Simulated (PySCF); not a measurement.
# CH5ClF2Ge2: the cost of one run

Computed with PySCF 2.14.0, with density-fitted response routines of our own, on a single molecule in the gas phase. Atoms count from 0, in the outputs and in this text.

### Step 1. The molecule as given

11 atoms, charge 0, multiplicity 1; geometry from: GFN2-xTB.

Bonds of the start (Å): F0–C1 1.37, C1–F2 1.36, C1–Ge3 2.03, Ge3–Cl4 2.11, Ge3–Ge5 2.41, C1–H6 1.10, Ge3–H7 1.53, Ge5–H8 1.50, Ge5–H9 1.50, Ge5–H10 1.49.

### Step 2. Indirect couplings: B3LYP/pcSseg-1+pcJ-1

What the job is given:

```
{"job": {"kind": "j", "xc": "B3LYP", "basis": "pcJ-1"}, "charge": 0, "multiplicity": 1}
F     -1.000075    -0.729460     1.431844
C     -1.647360    -0.241817     0.324915
F     -2.267766    -1.304869    -0.251253
Ge    -0.186339     0.432663    -0.913670
Cl    -0.546290     2.499729    -1.139855
Ge     1.812233    -0.131051     0.310625
H     -2.423847     0.447246     0.678202
H     -0.491766    -0.209006    -2.268681
H      1.751081     0.489960     1.669618
H      3.067244     0.359171    -0.347586
H      1.938309    -1.609896     0.479877
```

With the program's defaults for keys left out, this is: B3LYP/pcJ-1 Ge:pcSseg-1 indirect spin-spin coupling, non-relativistic, gas phase.

Command:

```
$ OMP_NUM_THREADS=1 python probes_run.py task.json out
```

This one command runs all jobs of the session in turn.

Q: Estimate the wall time and peak memory of this job on 1 thread of Arm Neoverse V2, shared host.

About 84 s, with a peak of 0.99 GiB.
